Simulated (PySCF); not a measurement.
# C3H3ClN2Si: core binding energies at several levels of theory, part 3 of 4

PySCF 2.14.0. Atoms count from 0. The steps go on from the part before.

## (7) X-ray photoelectron lines: HF, X2C

The job: settings as JSON, then the geometry in Å.

```
{"job": {"kind": "xps", "xc": "HF"}, "charge": 0, "multiplicity": 1}
N      0.608137     2.856667    -0.808260
C      0.557995     1.710123    -0.646426
Si     0.461047    -0.116587    -0.379592
C      1.695635    -0.537229     0.937522
N      2.434677    -0.838799     1.778509
C     -1.259308    -0.548884     0.229617
Cl    -2.403214    -0.129940    -1.075853
H      0.820341    -0.821134    -1.630760
H     -1.524006     0.021758     1.131476
H     -1.349244    -1.621455     0.455707
```

With the program's defaults for keys left out, this is: delta-SCF UKS HF, pcX-2 on the ionised atom, pcseg-1 elsewhere, spin-free X2C.

Log:

```text
ground state, core basis on atom 0 (N), 152 functions
  cycle   1  E = -974.32771102  |g| = 7.40e-01
  cycle   2  E = -974.40673332  |g| = 6.92e-01
  cycle   3  E = -974.51155968  |g| = 9.36e-02
  cycle   4  E = -974.51478990  |g| = 4.20e-02
  cycle   5  E = -974.51535054  |g| = 8.80e-03
  cycle   6  E = -974.51538347  |g| = 3.27e-03
  cycle   7  E = -974.51538721  |g| = 8.54e-04
  cycle   8  E = -974.51538743  |g| = 2.38e-04
  E(ground) = -974.51538743 Eh
hole in N 1s of atom 0
  cycle   1  E = -958.89181258  |g| = 1.82e+00
  cycle   2  E = -959.14061017  |g| = 1.25e+00
  cycle   3  E = -959.56995710  |g| = 2.32e-01
  cycle   4  E = -959.59054665  |g| = 6.16e-02
  cycle   5  E = -959.59301412  |g| = 3.15e-02
  cycle   6  E = -959.59438737  |g| = 2.66e-02
  cycle   7  E = -959.59681214  |g| = 2.16e-02
  cycle   8  E = -959.60057669  |g| = 1.43e-02
  cycle   9  E = -959.60133615  |g| = 2.94e-03
  cycle  10  E = -959.60134173  |g| = 1.51e-03
  cycle  11  E = -959.60134588  |g| = 6.05e-04
  cycle  12  E = -959.60134646  |g| = 2.58e-04
  E(ion) = -959.60134646 Eh   <S^2> = 1.0510   hole on atom = 1.000   binding energy = 405.832 eV
ground state, core basis on atom 1 (C), 152 functions
  cycle   1  E = -974.50799621  |g| = 3.37e-02
  cycle   2  E = -974.50808177  |g| = 2.05e-02
  cycle   3  E = -974.50816301  |g| = 6.51e-03
  cycle   4  E = -974.50817201  |g| = 6.67e-04
  cycle   5  E = -974.50817210  |g| = 3.38e-04
  E(ground) = -974.50817210 Eh
hole in C 1s of atom 1
  cycle   1  E = -963.21881115  |g| = 1.49e+00
  cycle   2  E = -963.42462920  |g| = 9.72e-01
  cycle   3  E = -963.71469460  |g| = 3.09e-01
  cycle   4  E = -963.75155883  |g| = 5.75e-02
  cycle   5  E = -963.75412281  |g| = 3.04e-02
  cycle   6  E = -963.75560165  |g| = 2.86e-02
  cycle   7  E = -963.75776746  |g| = 2.77e-02
  cycle   8  E = -963.76047766  |g| = 2.73e-02
  cycle   9  E = -963.77116847  |g| = 2.79e-02
  cycle  10  E = -963.77176575  |g| = 6.09e-03
  cycle  11  E = -963.77188528  |g| = 5.19e-03
  cycle  12  E = -963.77188192  |g| = 4.74e-03
  cycle  13  E = -963.77198966  |g| = 3.88e-04
  cycle  14  E = -963.77199016  |g| = 3.47e-04
  E(ion) = -963.77199016 Eh   <S^2> = 1.3310   hole on atom = 1.000   binding energy = 292.146 eV
ground state, core basis on atom 2 (Si), 163 functions
  cycle   1  E = -974.57264376  |g| = 7.41e-02
  cycle   2  E = -974.57289244  |g| = 8.91e-03
  cycle   3  E = -974.57290679  |g| = 5.09e-03
  cycle   4  E = -974.57291230  |g| = 1.59e-03
  cycle   5  E = -974.57291308  |g| = 4.62e-04
  E(ground) = -974.57291308 Eh
hole in Si 1s of atom 2
  cycle   1  E = -905.52768471  |g| = 4.32e+00
  cycle   2  E = -906.42643013  |g| = 1.04e+00
  cycle   3  E = -906.54405277  |g| = 2.68e-01
  cycle   4  E = -906.56751546  |g| = 1.35e-01
  cycle   5  E = -906.57554409  |g| = 1.16e-02
  cycle   6  E = -906.57564488  |g| = 4.15e-03
  cycle   7  E = -906.57567219  |g| = 1.91e-03
  cycle   8  E = -906.57568160  |g| = 1.29e-03
  cycle   9  E = -906.57568687  |g| = 1.07e-03
  cycle  10  E = -906.57569167  |g| = 9.86e-04
  cycle  11  E = -906.57569590  |g| = 9.71e-04
  cycle  12  E = -906.57569980  |g| = 9.66e-04
  cycle  13  E = -906.57570795  |g| = 9.55e-04
  cycle  14  E = -906.57574243  |g| = 9.10e-04
  cycle  15  E = -906.57582657  |g| = 7.71e-04
  cycle  16  E = -906.57586517  |g| = 5.90e-04
  cycle  17  E = -906.57589459  |g| = 5.18e-04
  cycle  18  E = -906.57588274  |g| = 6.10e-04
  cycle  19  E = -906.57589221  |g| = 3.24e-04
  E(ion) = -906.57589221 Eh   <S^2> = 0.8131   hole on atom = 1.000   binding energy = 1850.293 eV
hole in Si 2p of atom 2
  cycle   1  E = -970.24202568  |g| = 1.21e+00
  cycle   2  E = -970.48981398  |g| = 4.85e-01
  cycle   3  E = -970.54790378  |g| = 1.79e-01
  cycle   4  E = -970.56126704  |g| = 3.58e-02
  cycle   5  E = -970.56203172  |g| = 9.05e-03
  cycle   6  E = -970.56213586  |g| = 4.60e-03
  cycle   7  E = -970.56218214  |g| = 2.21e-03
  cycle   8  E = -970.56219441  |g| = 1.24e-03
  cycle   9  E = -970.56219886  |g| = 8.00e-04
  cycle  10  E = -970.56220109  |g| = 7.27e-04
  cycle  11  E = -970.56220310  |g| = 7.13e-04
  cycle  12  E = -970.56220546  |g| = 7.06e-04
  cycle  13  E = -970.56220885  |g| = 6.98e-04
  cycle  14  E = -970.56221624  |g| = 6.85e-04
  cycle  15  E = -970.56222981  |g| = 6.66e-04
  cycle  16  E = -970.56225070  |g| = 6.36e-04
  cycle  17  E = -970.56227673  |g| = 5.88e-04
  cycle  18  E = -970.56230239  |g| = 4.98e-04
  cycle  19  E = -970.56232597  |g| = 3.14e-04
  cycle  20  E = -970.56233234  |g| = 1.75e-04
  E(ion) = -970.56233234 Eh   <S^2> = 0.8115   hole on atom = 1.002   binding energy = 109.133 eV
  2p3/2 = 108.954 eV   2p1/2 = 109.550 eV
ground state, core basis on atom 5 (C), 152 functions
  cycle   1  E = -974.50631518  |g| = 3.17e-02
  cycle   2  E = -974.50647496  |g| = 6.49e-03
  cycle   3  E = -974.50648553  |g| = 3.04e-03
  cycle   4  E = -974.50648813  |g| = 5.63e-04
  cycle   5  E = -974.50648825  |g| = 3.02e-04
  E(ground) = -974.50648825 Eh
hole in C 1s of atom 5
  cycle   1  E = -963.17084896  |g| = 1.49e+00
  cycle   2  E = -963.45513801  |g| = 9.01e-01
  cycle   3  E = -963.73379577  |g| = 1.39e-01
  cycle   4  E = -963.74245439  |g| = 4.34e-02
  cycle   5  E = -963.74351218  |g| = 2.30e-02
  cycle   6  E = -963.74412026  |g| = 1.37e-02
  cycle   7  E = -963.74470013  |g| = 6.96e-03
  cycle   8  E = -963.74490165  |g| = 2.95e-03
  cycle   9  E = -963.74493344  |g| = 1.59e-03
  cycle  10  E = -963.74494112  |g| = 9.94e-04
  cycle  11  E = -963.74494351  |g| = 4.84e-04
  E(ion) = -963.74494351 Eh   <S^2> = 0.8124   hole on atom = 1.000   binding energy = 292.837 eV
ground state, core basis on atom 6 (Cl), 163 functions
  cycle   1  E = -974.68772379  |g| = 1.17e-01
  cycle   2  E = -974.68794422  |g| = 1.22e-02
  cycle   3  E = -974.68795962  |g| = 4.07e-03
  cycle   4  E = -974.68796318  |g| = 1.13e-03
  cycle   5  E = -974.68796372  |g| = 4.03e-04
  E(ground) = -974.68796372 Eh
hole in Cl 1s of atom 6
  cycle   1  E = -869.44901063  |g| = 5.42e+00
  cycle   2  E = -870.54494941  |g| = 1.15e+00
  cycle   3  E = -870.66481807  |g| = 1.16e-01
  cycle   4  E = -870.66798549  |g| = 2.66e-02
  cycle   5  E = -870.66827626  |g| = 9.24e-03
  cycle   6  E = -870.66832670  |g| = 4.34e-03
  cycle   7  E = -870.66834220  |g| = 1.64e-03
  cycle   8  E = -870.66834609  |g| = 7.54e-04
  cycle   9  E = -870.66834717  |g| = 4.51e-04
  E(ion) = -870.66834717 Eh   <S^2> = 0.7530   hole on atom = 1.000   binding energy = 2830.518 eV
hole in Cl 2p of atom 6
  cycle   1  E = -966.63129868  |g| = 1.63e+00
  cycle   2  E = -967.03200758  |g| = 5.62e-01
  cycle   3  E = -967.08251460  |g| = 3.75e-02
  cycle   4  E = -967.08343198  |g| = 2.19e-02
  cycle   5  E = -967.08372219  |g| = 1.05e-02
  cycle   6  E = -967.08384586  |g| = 5.69e-03
  cycle   7  E = -967.08389554  |g| = 2.61e-03
  cycle   8  E = -967.08390926  |g| = 1.27e-03
  cycle   9  E = -967.08391276  |g| = 6.67e-04
  cycle  10  E = -967.08391335  |g| = 2.37e-04
  E(ion) = -967.08391335 Eh   <S^2> = 0.7649   hole on atom = 1.001   binding energy = 206.917 eV
  2p3/2 = 206.352 eV   2p1/2 = 207.958 eV
```

Wall time 42 s (1 thread of Arm Neoverse V2, shared host); peak memory 0.55 GiB.

Binding energies by hole, beside the orbital energy of the ground state; the difference holds orbital relaxation and, for a density functional, its self-interaction error:

```
       hole  stands for                  environment  ΔSCF (eV; 2p as the shell's mean)  −ε (eV)   ⟨S²⟩
  N1s on N0      N0, N4             nitrile nitrogen                  405.83 (doubtful)    425.1  1.051
  C1s on C1      C1, C3               nitrile carbon                  292.15 (doubtful)    307.2  1.331
Si1s on Si2         Si2     silicon bonded to 3 C, H                            1850.29   1878.8  0.813
Si2p on Si2         Si2     silicon bonded to 3 C, H                             109.15    117.9  0.812
  C1s on C5          C5  sp3 CH2 bonded to Cl and Si                             292.84    308.5  0.812
Cl1s on Cl6         Cl6         chlorine bonded to C                            2830.52   2863.7  0.753
Cl2p on Cl6         Cl6         chlorine bonded to C                             206.89    219.2  0.765
```

Each hole run stands for the others of its class of like atoms.

Doubtful: the ion did not converge, its hole moved, or its ⟨S²⟩ is well above 0.75.

With the spin-orbit splitting: Si2 2p3/2 108.95, 2p1/2 109.55 eV; Cl6 2p3/2 206.35, 2p1/2 207.96 eV. The table gives each 2p level as the mean over the whole 2p shell (two parts 2p3/2, one part 2p1/2), which differs a little from the single hole in the log.

## (8) X-ray photoelectron lines: SCAN, X2C

Settings changed since step 7:

```diff
@@ -1,2 +1,2 @@
-{"job": {"kind": "xps", "xc": "HF"}, "charge": 0, "multiplicity": 1}
+{"job": {"kind": "xps", "basis": "pcX-1"}, "charge": 0, "multiplicity": 1}
 N      0.608137     2.856667    -0.808260
```

Level: delta-SCF UKS SCAN, pcX-1 on the ionised atom, pcseg-1 elsewhere, spin-free X2C.

Log:

```text
ground state, core basis on atom 0 (N), 131 functions
  cycle   1  E = -977.00659927  |g| = 4.77e-01
  cycle   2  E = -976.64053175  |g| = 1.30e+00
  cycle   3  E = -977.05844475  |g| = 2.25e-01
  cycle   4  E = -977.07071205  |g| = 2.94e-02
  cycle   5  E = -977.07076156  |g| = 2.76e-02
  cycle   6  E = -977.07091330  |g| = 9.70e-03
  cycle   7  E = -977.07093597  |g| = 2.94e-03
  cycle   8  E = -977.07093849  |g| = 1.08e-03
  cycle   9  E = -977.07093800  |g| = 1.51e-04
  E(ground) = -977.11295031 Eh
hole in N 1s of atom 0
  cycle   1  E = -961.44977452  |g| = 1.83e+00
  cycle   2  E = -956.22742315  |g| = 2.79e+00
  cycle   3  E = -958.20373346  |g| = 1.72e+00
  cycle   4  E = -961.94206445  |g| = 6.15e-01
  cycle   5  E = -961.15151074  |g| = 1.15e+00
  cycle   6  E = -962.12904324  |g| = 1.81e-01
  cycle   7  E = -962.14577665  |g| = 5.47e-02
  cycle   8  E = -962.14705254  |g| = 3.95e-02
  cycle   9  E = -962.14750880  |g| = 2.96e-02
  cycle  10  E = -962.14801902  |g| = 9.22e-03
  cycle  11  E = -962.14810907  |g| = 7.66e-03
  cycle  12  E = -962.14814961  |g| = 3.82e-03
  cycle  13  E = -962.14815923  |g| = 1.24e-03
  cycle  14  E = -962.14816101  |g| = 4.64e-04
  E(ion) = -962.18996224 Eh   <S^2> = 0.8257   hole on atom = 1.000   binding energy = 406.075 eV
ground state, core basis on atom 1 (C), 131 functions
  cycle   1  E = -977.06630067  |g| = 7.58e-02
  cycle   2  E = -977.05504554  |g| = 2.33e-01
  cycle   3  E = -977.06745102  |g| = 1.56e-02
  cycle   4  E = -977.06747781  |g| = 1.29e-02
  cycle   5  E = -977.06751198  |g| = 4.33e-03
  cycle   6  E = -977.06751584  |g| = 6.69e-04
  cycle   7  E = -977.06751551  |g| = 2.31e-04
  E(ground) = -977.11293019 Eh
hole in C 1s of atom 1
  cycle   1  E = -965.77125555  |g| = 1.50e+00
  cycle   2  E = -959.68827719  |g| = 2.72e+00
  cycle   3  E = -961.49004732  |g| = 1.92e+00
  cycle   4  E = -965.92503836  |g| = 9.24e-01
  cycle   5  E = -966.12298352  |g| = 5.20e-01
  cycle   6  E = -966.29693892  |g| = 2.03e-01
  cycle   7  E = -966.27959530  |g| = 2.80e-01
  cycle   8  E = -966.31740882  |g| = 3.69e-02
  cycle   9  E = -966.31836057  |g| = 1.30e-02
  cycle  10  E = -966.31854820  |g| = 7.16e-03
  cycle  11  E = -966.31864501  |g| = 5.84e-03
  cycle  12  E = -966.31870237  |g| = 4.50e-03
  cycle  13  E = -966.31872991  |g| = 1.90e-03
  cycle  14  E = -966.31873461  |g| = 6.15e-04
  cycle  15  E = -966.31873494  |g| = 2.27e-04
  E(ion) = -966.36181464 Eh   <S^2> = 0.8245   hole on atom = 1.000   binding energy = 292.553 eV
ground state, core basis on atom 2 (Si), 143 functions
  cycle   1  E = -977.16560503  |g| = 1.86e-01
  cycle   2  E = -977.16119693  |g| = 1.50e-01
  cycle   3  E = -977.15456240  |g| = 2.24e-01
  cycle   4  E = -977.16618944  |g| = 2.09e-02
  cycle   5  E = -977.16623429  |g| = 1.62e-02
  cycle   6  E = -977.16629251  |g| = 2.54e-03
  cycle   7  E = -977.16629352  |g| = 4.57e-04
  E(ground) = -977.16797970 Eh
hole in Si 1s of atom 2
  cycle   1  E = -908.14745380  |g| = 4.35e+00
  cycle   2  E = -907.22692491  |g| = 2.59e+00
  cycle   3  E = -906.51710038  |g| = 2.21e+00
  cycle   4  E = -908.92305727  |g| = 7.81e-01
  cycle   5  E = -909.15676103  |g| = 2.88e-01
  cycle   6  E = -909.19935160  |g| = 8.42e-02
  cycle   7  E = -909.20117375  |g| = 6.41e-02
  cycle   8  E = -909.20278368  |g| = 2.90e-02
  cycle   9  E = -909.20318099  |g| = 5.79e-03
  cycle  10  E = -909.20319717  |g| = 1.30e-03
  cycle  11  E = -909.20319948  |g| = 5.31e-04
  cycle  12  E = -909.20319999  |g| = 2.77e-04
  E(ion) = -909.21312469 Eh   <S^2> = 0.7523   hole on atom = 1.000   binding energy = 1849.146 eV
hole in Si 2p of atom 2
  cycle   1  E = -972.80717284  |g| = 1.24e+00
  cycle   2  E = -971.98458491  |g| = 1.61e+00
  cycle   3  E = -972.44863256  |g| = 1.19e+00
  cycle   4  E = -973.10692838  |g| = 2.26e-01
  cycle   5  E = -973.12575072  |g| = 9.33e-02
  cycle   6  E = -973.13032795  |g| = 3.42e-02
  cycle   7  E = -973.13086325  |g| = 1.50e-02
  cycle   8  E = -973.13092648  |g| = 1.02e-02
  cycle   9  E = -973.13097476  |g| = 1.84e-03
  cycle  10  E = -973.13097600  |g| = 3.29e-04
  E(ion) = -973.14346582 Eh   <S^2> = 0.7520   hole on atom = 1.003   binding energy = 109.513 eV
  2p3/2 = 109.343 eV   2p1/2 = 109.966 eV
ground state, core basis on atom 5 (C), 131 functions
  cycle   1  E = -977.06775985  |g| = 4.74e-02
  cycle   2  E = -977.06697471  |g| = 7.20e-02
  cycle   3  E = -977.06797840  |g| = 3.72e-02
  cycle   4  E = -977.06827198  |g| = 9.59e-03
  cycle   5  E = -977.06829466  |g| = 2.77e-03
  cycle   6  E = -977.06829742  |g| = 3.60e-04
  E(ground) = -977.11174020 Eh
hole in C 1s of atom 5
  cycle   1  E = -965.72887142  |g| = 1.51e+00
  cycle   2  E = -962.71102115  |g| = 2.47e+00
  cycle   3  E = -963.71368050  |g| = 1.91e+00
  cycle   4  E = -966.23146651  |g| = 3.89e-01
  cycle   5  E = -966.23655825  |g| = 3.62e-01
  cycle   6  E = -966.28800633  |g| = 1.98e-01
  cycle   7  E = -966.30565850  |g| = 2.99e-02
  cycle   8  E = -966.30565264  |g| = 3.16e-02
  cycle   9  E = -966.30612272  |g| = 5.85e-03
  cycle  10  E = -966.30614709  |g| = 1.96e-03
  cycle  11  E = -966.30615277  |g| = 1.09e-03
  cycle  12  E = -966.30615200  |g| = 4.58e-04
  E(ion) = -966.34611855 Eh   <S^2> = 0.7764   hole on atom = 1.000   binding energy = 292.947 eV
ground state, core basis on atom 6 (Cl), 143 functions
  cycle   1  E = -977.24733079  |g| = 3.16e-01
  cycle   2  E = -977.24726874  |g| = 4.72e-02
  cycle   3  E = -977.24675096  |g| = 5.85e-02
  cycle   4  E = -977.24761863  |g| = 1.65e-02
  cycle   5  E = -977.24763564  |g| = 1.34e-02
  cycle   6  E = -977.24767862  |g| = 1.51e-03
  cycle   7  E = -977.24767750  |g| = 4.86e-04
  E(ground) = -977.27854101 Eh
hole in Cl 1s of atom 6
  cycle   1  E = -872.01662948  |g| = 5.47e+00
  cycle   2  E = -870.86435726  |g| = 2.46e+00
  cycle   3  E = -861.18336940  |g| = 3.52e+00
  cycle   4  E = -872.74198710  |g| = 9.94e-01
  cycle   5  E = -872.76680105  |g| = 1.01e+00
  cycle   6  E = -873.20827644  |g| = 3.02e-01
  cycle   7  E = -873.24513989  |g| = 1.40e-01
  cycle   8  E = -873.24758956  |g| = 1.34e-01
  cycle   9  E = -873.25573319  |g| = 3.08e-02
  cycle  10  E = -873.25616902  |g| = 4.67e-03
  cycle  11  E = -873.25617954  |g| = 1.43e-03
  cycle  12  E = -873.25618000  |g| = 5.05e-04
  cycle  13  E = -873.25618042  |g| = 8.16e-05
  E(ion) = -873.29463805 Eh   <S^2> = 0.7526   hole on atom = 1.000   binding energy = 2829.546 eV
hole in Cl 2p of atom 6
  cycle   1  E = -969.14957596  |g| = 1.70e+00
  cycle   2  E = -967.60608897  |g| = 1.77e+00
  cycle   3  E = -967.69677761  |g| = 1.74e+00
  cycle   4  E = -969.53867101  |g| = 3.21e-01
  cycle   5  E = -969.57239308  |g| = 2.68e-01
  cycle   6  E = -969.59404841  |g| = 1.66e-01
  cycle   7  E = -969.60665502  |g| = 4.97e-02
  cycle   8  E = -969.60748311  |g| = 3.03e-02
  cycle   9  E = -969.60792567  |g| = 3.49e-03
  cycle  10  E = -969.60793323  |g| = 8.42e-04
  cycle  11  E = -969.60793301  |g| = 4.44e-04
  E(ion) = -969.64751124 Eh   <S^2> = 0.7516   hole on atom = 1.001   binding energy = 207.651 eV
  2p3/2 = 207.031 eV   2p1/2 = 208.675 eV
```

Wall time 32 s (1 thread of Arm Neoverse V2, shared host); peak memory 0.55 GiB.

Binding energies by hole, beside the orbital energy of the ground state; the difference holds orbital relaxation and, for a density functional, its self-interaction error:

```
       hole  stands for                  environment  ΔSCF (eV; 2p as the shell's mean)  −ε (eV)   ⟨S²⟩
  N1s on N0      N0, N4             nitrile nitrogen                             406.08    386.9  0.826
  C1s on C1      C1, C3               nitrile carbon                             292.55    275.0  0.824
Si1s on Si2         Si2     silicon bonded to 3 C, H                            1849.15   1795.9  0.752
Si2p on Si2         Si2     silicon bonded to 3 C, H                             109.55     98.7  0.752
  C1s on C5          C5  sp3 CH2 bonded to Cl and Si                             292.95    276.2  0.776
Cl1s on Cl6         Cl6         chlorine bonded to C                            2829.55   2764.5  0.753
Cl2p on Cl6         Cl6         chlorine bonded to C                             207.58    194.3  0.752
```

Each hole run stands for the others of its class of like atoms.

With the spin-orbit splitting: Si2 2p3/2 109.34, 2p1/2 109.97 eV; Cl6 2p3/2 207.03, 2p1/2 208.67 eV. The table gives each 2p level as the mean over the whole 2p shell (two parts 2p3/2, one part 2p1/2), which differs a little from the single hole in the log.

(Continued in part 4 of 4.)
